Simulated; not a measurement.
# InCl2O (SMILES [O][In]([Cl])[Cl]) at UCAM-B3LYP/def2-SVPD (core potential)

What is the vertical doublet–quartet gap of InCl2O at UCAM-B3LYP/def2-SVPD (core potential)? 

The calculation is run with an electronic-structure code.

34 further runs of the same task are left out: 1 that didn't finish, 33 set aside as unsound or not needed. Runs told in other sessions of the task aren't counted.

**1. The molecule**

InCl2O has 4 atoms, charge 0, and is taken as a doublet. SMILES: `[O][In]([Cl])[Cl]`. The shape is that of a PBE0-D4/def2-TZVP optimisation.

Bond lengths: O1–In2 1.989 Å, In2–Cl3 2.293 Å, In2–Cl4 2.293 Å. Angles: O1–In2–Cl3 119.2°, O1–In2–Cl4 119.2°, Cl3–In2–Cl4 121.6°.

**2. The energy at UCAM-B3LYP/def2-SVPD (core potential)**

File job.yaml:

```yaml
basis:
  gaussian: {orbitals: def2-SVPD}
crystal:
  periodic: [false, false, false]
  atoms:
    - {symbol: O, position_ang: [0.606300, 1.014000, 1.667600]}
    - {symbol: In, position_ang: [0.031700, 0.016000, 0.045400]}
    - {symbol: Cl, position_ang: [0.741600, -2.145000, -0.248200]}
    - {symbol: Cl, position_ang: [-1.324100, 1.054700, -1.485200]}
magnetization: {spin_polarized: true, initial_magnetization: 1}
hamiltonian: {xc: {name: CAM-B3LYP}}
accuracy: high
output: {orbitals: {seedname: orbitals}}
```

On the command line:

```bash
$ dft run job.yaml --threads 1 --pin off --max-ram 3480MiB --events-out events.jsonl --progress --plain --runs-dir runs
```

The program printed:

```text
Warning: RAYON_NUM_THREADS=1 ignored (pool sized by the plan → 1); use --threads N
Functional definition: CAM-B3LYP
  name "CAM-B3LYP"
  parameter alpha = 0.19
  parameter beta = 0.46
  parameter omega = 0.33/bohr
  parameter ac = 0.81
  exchange = (1 - alpha - beta)*b88_x + beta*b88_x_sr(omega) + alpha*exact_x + beta*exact_x_lr(omega)
  correlation = (1 - ac)*vwn5_c + ac*lyp_c
2170 factors; integrals over basis functions are off by at most 3.0e-9 eV
643 factors; integrals over basis functions are off by at most 2.2e-9 eV
mean field evaluation 1: about -32239.3859 eV, gradient 5.3e1 eV
mean field evaluation 2: about -32047.6296 eV, gradient 1.3e2 eV
mean field evaluation 4: about -32252.6032 eV, gradient 2.8e1 eV
mean field evaluation 8: about -32257.1082 eV, gradient 1.2e0 eV
mean field evaluation 16: about -32257.1640 eV, gradient 1.5e-3 eV
mean field evaluation 32: about -32257.1640 eV, gradient 1.3e-6 eV
mean field -32257.16396168 eV, -1185.4289109008 hartree, gradient 4.8e-8 eV, S^2 0.755608; 4 other end points of the search recorded, 0 dependent functions left out
reference -32257.16397830 eV, -1185.4289115116 hartree; 32, 31 occupied and 77, 78 virtual orbitals, 2170 factors
Total energy: -32257.16397830 eV, -1185.4289115116 hartree
```

Wall time 41 s (1 thread of Arm Neoverse V2, shared host); peak memory 0.78 GiB.

**3. The quartet, same level**

File in.yaml:

```yaml
basis:
  gaussian:
    orbitals: def2-SVPD
crystal:
  periodic: [false, false, false]
  atoms:
    - {symbol: O, position_ang: [0.606300, 1.014000, 1.667600]}
    - {symbol: In, position_ang: [0.031700, 0.016000, 0.045400]}
    - {symbol: Cl, position_ang: [0.741600, -2.145000, -0.248200]}
    - {symbol: Cl, position_ang: [-1.324100, 1.054700, -1.485200]}
output:
  orbitals: {seedname: orbitals}
hamiltonian:
  xc: {name: CAM-B3LYP}
magnetization:
  spin_polarized: true
  initial_magnetization: 3
accuracy: high
```

On the command line:

```bash
$ dft run in.yaml --threads 1 --pin off --max-ram 3480MiB --events-out events.jsonl --progress --plain --runs-dir runs
```

The program printed:

```text
Warning: RAYON_NUM_THREADS=1 ignored (pool sized by the plan → 1); use --threads N
[... 8 set-up lines as earlier in the session ...]
2170 factors; integrals over basis functions are off by at most 3.0e-9 eV
643 factors; integrals over basis functions are off by at most 2.2e-9 eV
mean field evaluation 1: about -32229.5021 eV, gradient 5.7e1 eV
mean field evaluation 2: about -32009.6926 eV, gradient 1.3e2 eV
mean field evaluation 4: about -32236.8913 eV, gradient 5.0e1 eV
mean field evaluation 8: about -32251.6838 eV, gradient 9.6e0 eV
mean field evaluation 16: about -32252.3838 eV, gradient 4.6e-2 eV
mean field evaluation 32: about -32252.3844 eV, gradient 4.6e-4 eV
mean field evaluation 64: about -32252.3844 eV, gradient 2.2e-7 eV
mean field evaluation 96: about -32252.2926 eV, gradient 1.8e0 eV
mean field -32252.38435885 eV, -1185.2532637363 hartree, gradient 8.2e-8 eV, S^2 3.762348; 6 other end points of the search recorded, 0 dependent functions left out
reference -32252.38437496 eV, -1185.2532643284 hartree; 33, 30 occupied and 76, 79 virtual orbitals, 2170 factors
Total energy: -32252.38437496 eV, -1185.2532643284 hartree
```

Run time: 69 s. Hardware: 1 thread of Arm Neoverse V2, shared host; peak memory 0.78 GiB.

**4. Outcome**

At UCAM-B3LYP/def2-SVPD (core potential):

| quantity | value |
| --- | --- |
| doublet: total energy | -1185.42891 Eh |
| doublet: HOMO energy (highest over α and β) | -10.82 eV |
| doublet: LUMO energy (lowest over α and β) | -3.56 eV |
| doublet: ⟨S²⟩ | 0.756 |
| quartet: total energy | -1185.25326 Eh |
| quartet: HOMO energy (highest over α and β) | -6.14 eV |
| quartet: ⟨S²⟩ | 3.762 |
| vertical energy of the quartet above the doublet | 4.780 eV |

In words: At this shape the quartet lies 4.78 eV (461 kJ/mol) above the doublet.
